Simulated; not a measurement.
## ZrB: the effect of functional

Crystal: ZrB.

```
Zr B
1.0
     0.00000    2.37060    2.37060
     2.37060    0.00000    2.37060
     2.37060    2.37060    0.00000
Zr B
1 1
Direct
  0.00000 0.00000 0.00000
  0.50000 0.50000 0.50000
```

The cell isn't the ideal one: volume scaled by 1.06.

Alike in all runs:

| Item | Value |
| --- | --- |
| Program | unnamed code |
| Task | single point |
| Potentials or basis | built-in PAW |
| k mesh | 10 × 10 × 10 |
| Occupations | fermi-dirac, width 0.05 eV |
| Spin | no spin polarisation |

| functional | cutoff | pressure (GPa) |
| --- | --- | --- |
| LDA | 420 eV (not typed: the program's choice for these potentials) | ? |
| r2SCAN | 500 eV (not typed: the program's choice for these potentials) | 21.1 |
| PBE | 420 eV (not typed: the program's choice for these potentials) | 19.6 |

**Question.** What does the run with functional LDA give?

**Answer.** Pressure 10.9 GPa.

Caveats: the PAW data sets come from PBE, with cores solved anew for the run's functional, which leaves a small shift of forces and pressure (some runs).

Run times: 3 timed runs behind this (inputs of 2 atoms) took 0.51 to 1.7 s of wall time each, on 2 threads of Arm Neoverse V1 or Intel Xeon Platinum 8488C (Sapphire Rapids). The hosts were shared, so the times are rough. The program was a development build.
